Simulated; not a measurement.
# SnO: the cost of one run

Program: an electronic-structure code. Level of theory: DFT PBE+D3(BJ), scalar-relativistic, plane waves, PAW. These are calculated values, not measurements.

7 further runs of the same task are left out: 7 set aside as unsound or not needed.

### Step 1. Starting point

The structure is orthorhombic, space group Pmm2 (No. 25). Conventional cell: a = 3.376 Å, b = 22.827 Å, c = 3.940 Å, α = 90.00°, β = 90.00°, γ = 90.00°. Sn (site symmetry m) is surrounded by 3 O at 2.14 to 2.17 Å. O (site symmetry m) has 3 Sn at 2.14 to 2.17 Å as nearest neighbours.

As a file:

```cif
data_structure
_symmetry_space_group_name_H-M 'Pmm2'
_symmetry_Int_Tables_number 25
_cell_length_a 3.3763
_cell_length_b 22.8268
_cell_length_c 3.9397
_cell_angle_alpha 90.000
_cell_angle_beta 90.000
_cell_angle_gamma 90.000
_cell_volume 303.63
loop_
_atom_site_label
_atom_site_type_symbol
_atom_site_symmetry_multiplicity
_atom_site_Wyckoff_symbol
_atom_site_fract_x
_atom_site_fract_y
_atom_site_fract_z
_atom_site_occupancy
Sn1 Sn 2 h 0.50000 0.58324 0.12895 1
Sn2 Sn 2 g 0.00000 0.69991 0.62895 1
O1 O 2 g 0.00000 0.61242 0.43105 1
O2 O 2 h 0.50000 0.67073 0.93105 1
```

This is the geometry of the first run shown, built on a cell relaxed beforehand with the same method.

### Step 2. The scan

Atoms count from 1 in the order of the input.

The upper layer of a bilayer is slid over the lower one; relaxed at each slide: nothing; the origin of the map has Sn6 above Sn1; the distance between the facing planes is held at 3.80 Å.

First coordinate, slide of the upper layer along the first cell vector, from Sn6 above Sn1: 8 values from 0.000 to 0.875, periodic. Second coordinate, slide of the upper layer along the second cell vector, from Sn6 above Sn1: 8 values from 0.000 to 0.875, periodic.

Nothing else is relaxed. Points are written as (first, second).

The two vectors of the plane (Å): (3.940, 0.000, 0.000); (0.000, 3.376, 0.000).

### Step 3. Grid point (0/8, 0/8) of the map's two axes

A dipole layer in the vacuum cancels the field that periodic copies would set up if the slab's two faces differ.

input.yaml

```yaml
crystal:
  lattice:
    - [3.9397257363, 0.0, 0.0]
    - [0.0, 3.3762903393, 0.0]
    - [0.0, 0.0, 22.826812096]
  atoms:
    - { symbol: Sn, position: [0.1289479772, 0.25, 0.3138154385] }
    - { symbol: Sn, position: [0.6289479772, 0.75, 0.1971365945] }
    - { symbol: O, position: [0.4310520228, 0.75, 0.2846288094] }
    - { symbol: O, position: [-0.0689479772, 0.25, 0.2263232236] }
    - { symbol: Sn, position: [-0.3710520228, -0.25, 0.5969651846] }
    - { symbol: Sn, position: [0.1289479772, 0.25, 0.4802863405] }
    - { symbol: O, position: [-0.0689479772, 0.25, 0.5677785554] }
    - { symbol: O, position: [-0.5689479772, -0.25, 0.5094729697] }
basis:
  ecutwfc: 420
kpoints:
  mp_grid: { grid: [7, 8, 1] }
hamiltonian:
  xc: pbe
  pseudopotentials: { kind: paw, paw: { folder: soft_1 } }
  dispersion: d3bj
scf:
  occupations: { method: gaussian, width: 0.05 }
output:
  forces: true
  eigenvalues: true
efield:
  axis: 3
  dipole_correction: true
  ramp_width: 0.04
```

Command:

```
dft run input.yaml --threads 2 --pin off --max-ram 6144MiB --backend cpu --events-out ev --progress --plain --runs-dir out
```

**Question.** How long does this run take on 2 threads of Intel Xeon 6975P-C (Granite Rapids), shared host, and how much memory does it need?

About 8.8 s, with a peak of 0.61 GiB.
